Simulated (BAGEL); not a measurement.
# GaH2BrO (SMILES [OH][GaH][Br]): HF/3-21G (density fitting with qzvpp-jkfit)

What is the vertical ionisation energy of GaH2BrO at HF/3-21G (density fitting with qzvpp-jkfit)? 

Program for the calculation: BAGEL 1.2.2.

2 further runs of the same task are left out: 2 that didn't finish.

## Step 1: The molecule

GaH2BrO: 5 atoms, total charge 0, spin state singlet. As SMILES, `[OH][GaH][Br]`. Geometry: relaxed at PBE0-D4/def2-TZVP. This is one conformer, not always the lowest.

Bond lengths: O1–Ga2 1.773 Å, Ga2–Br3 2.291 Å, O1–H4 0.960 Å, Ga2–H5 1.543 Å. Angles: O1–Ga2–Br3 115.4°, O1–Ga2–H5 121.9°, Br3–Ga2–H5 122.8°, Ga2–O1–H4 113.6°.

## Step 2: A single-point energy at HF/3-21G (density fitting with qzvpp-jkfit)

input.json reads:

```json
{ "bagel": [

{
  "title": "molecule",
  "basis": "3-21g",
  "df_basis": "qzvpp-jkfit",
  "angstrom": true,
  "geometry": [
    { "atom": "O", "xyz": [      -1.233600,       0.320100,      -0.518600 ] },
    { "atom": "Ga", "xyz": [       0.427000,       0.307100,       0.101700 ] },
    { "atom": "Br", "xyz": [       1.237800,      -1.751700,       0.693600 ] },
    { "atom": "H", "xyz": [      -1.639900,      -0.549700,      -0.547500 ] },
    { "atom": "H", "xyz": [       1.258700,       1.600500,       0.229300 ] }
  ]
},

{
  "title": "hf"
},

{
  "title": "print",
  "file": "orbitals.molden",
  "orbitals": true
}

]}
```

The run is started by

```sh
$ BAGEL_NUM_THREADS=1 BAGEL input.json > input.out
```

Output:

```text
* using 1 threads per process

  ===============================================================
  ===============================================================

  *** Geometry ***

  { "atom" : "O", "xyz" : [     -2.331166,      0.604901,     -0.980012 ] },
  { "atom" : "Ga", "xyz" : [      0.806913,      0.580335,      0.192185 ] },
  { "atom" : "Br", "xyz" : [      2.339103,     -3.310233,      1.310714 ] },
  { "atom" : "H", "xyz" : [     -3.098962,     -1.038782,     -1.034625 ] },
  { "atom" : "H", "xyz" : [      2.378598,      3.024507,      0.433314 ] },

  Number of auxiliary basis functions:      645

  Since a DF basis is specified, we compute 2- and 3-index integrals:
    o Being stored without compression. Storage requirement is 0.017 GB

  Number of basis functions:       57
  Number of electrons      :       76

    * METHOD: MOLECULE                             0.39

  *** RHF ***

  === Nuclear Repulsion ===
   402.3811927057

      * DIIS with orbital gradients will be used.

  === RHF iteration (3-21g) ===
      0      -4549.43571045          0.02360683           0.11
      1      -4549.52569337          0.01640330           0.10
      2      -4549.58275154          0.00107499           0.11
      3      -4549.58345281          0.00023270           0.11
      4      -4549.58350137          0.00006180           0.11
      5      -4549.58350511          0.00001784           0.11
      6      -4549.58350544          0.00000342           0.10
      7      -4549.58350545          0.00000098           0.10
      8      -4549.58350545          0.00000053           0.10
      9      -4549.58350545          0.00000014           0.11
     10      -4549.58350545          0.00000003           0.11
     11      -4549.58350545          0.00000001           0.10
     12      -4549.58350545          0.00000000           0.11
    * SCF iteration converged.

    * Permanent dipole moment:
           (    0.078694,    -0.204350,     0.058131) a.u.

    * METHOD: HF                                   1.65

    * METHOD: PRINT                                0.01

  ===============================================================
```

Run time: 2.2 s. Hardware: 1 thread of Arm Neoverse V1, shared host; peak memory 0.12 GiB.

## Step 3: The doublet cation

input.json reads:

```json
{ "bagel" : [

{
  "title" : "molecule",
  "basis" : "3-21g",
  "df_basis" : "qzvpp-jkfit",
  "angstrom" : "true",
  "geometry" : [
    { "atom" : "O", "xyz" : [   -1.233600,    0.320100,   -0.518600 ] },
    { "atom" : "Ga", "xyz" : [    0.427000,    0.307100,    0.101700 ] },
    { "atom" : "Br", "xyz" : [    1.237800,   -1.751700,    0.693600 ] },
    { "atom" : "H", "xyz" : [   -1.639900,   -0.549700,   -0.547500 ] },
    { "atom" : "H", "xyz" : [    1.258700,    1.600500,    0.229300 ] }
  ]
},
{
  "title" : "uhf",
  "charge" : 1,
  "nopen" : 1
},
{
  "title" : "print",
  "file" : "orbitals.molden",
  "orbitals" : "true"
}

]}
```

The run is started by

```sh
$ BAGEL_NUM_THREADS=1 BAGEL input.json > input.out
```

Output:

```text
* using 1 threads per process

  ===============================================================
  ===============================================================

  *** Geometry ***

  { "atom" : "O", "xyz" : [     -2.331166,      0.604901,     -0.980012 ] },
  { "atom" : "Ga", "xyz" : [      0.806913,      0.580335,      0.192185 ] },
  { "atom" : "Br", "xyz" : [      2.339103,     -3.310233,      1.310714 ] },
  { "atom" : "H", "xyz" : [     -3.098962,     -1.038782,     -1.034625 ] },
  { "atom" : "H", "xyz" : [      2.378598,      3.024507,      0.433314 ] },

  Number of auxiliary basis functions:      645

  Since a DF basis is specified, we compute 2- and 3-index integrals:
    o Being stored without compression. Storage requirement is 0.017 GB

  Number of basis functions:       57
  Number of electrons      :       76

    * METHOD: MOLECULE                             0.40

  *** Open-shell HF ***

  === Nuclear Repulsion ===
   402.3811927057

      * DIIS with orbital gradients will be used.

  === UHF iteration (3-21g) ===
      0      -4549.00382992          0.04700838           0.22
      1      -4549.11103724          0.03679231           0.21
      2      -4549.15575961          0.02692586           0.22
      3      -4549.19494983          0.00249447           0.23
      4      -4549.19948148          0.00185064           0.21
      5      -4549.20443813          0.00123478           0.23
      6      -4549.20655813          0.00106399           0.22
      7      -4549.20932837          0.00082757           0.23
      8      -4549.21183651          0.00042388           0.25
      9      -4549.21223502          0.00017817           0.27
     10      -4549.21227763          0.00009263           0.25
     11      -4549.21231917          0.00004188           0.24
     12      -4549.21233588          0.00002568           0.25
     13      -4549.21234027          0.00001563           0.27
     14      -4549.21234453          0.00000687           0.22
     15      -4549.21234501          0.00000180           0.26
     16      -4549.21234502          0.00000099           0.25
     17      -4549.21234502          0.00000071           0.23
     18      -4549.21234502          0.00000051           0.23
     19      -4549.21234502          0.00000035           0.26
     20      -4549.21234502          0.00000016           0.24
     21      -4549.21234502          0.00000008           0.23
     22      -4549.21234502          0.00000004           0.26
     23      -4549.21234502          0.00000001           0.23
     24      -4549.21234502          0.00000001           0.23
    * SCF iteration converged.

    * S^2 (UHF) is 0.7521

    * Permanent dipole moment:
           (   -0.608496,     0.802306,    -0.339562) a.u.

    * METHOD: UHF                                  6.24

    * METHOD: PRINT                                0.01

  ===============================================================
```

Wall time 6.9 s (1 thread of Arm Neoverse V1, shared host); peak memory 0.12 GiB.

## Step 4: Summary of results

Level: HF/3-21G (density fitting with qzvpp-jkfit).

| quantity | value |
| --- | --- |
| singlet GaH2BrO: total energy | -4549.58351 Eh |
| singlet GaH2BrO: dipole moment | 0.58 D |
| singlet GaH2BrO: HOMO energy | -11.18 eV |
| singlet GaH2BrO: LUMO energy | 1.63 eV |
| singlet GaH2BrO: HOMO–LUMO gap | 12.81 eV |
| doublet cation: total energy | -4549.21235 Eh |
| doublet cation: ⟨S²⟩ | 0.752 |
| vertical ionisation energy (to the doublet cation) | 10.100 eV |

The vertical ionisation energy comes to 10.10 eV (974 kJ/mol). The negative HOMO energy of the first species, 11.18 eV, lies 1.08 eV above that difference.
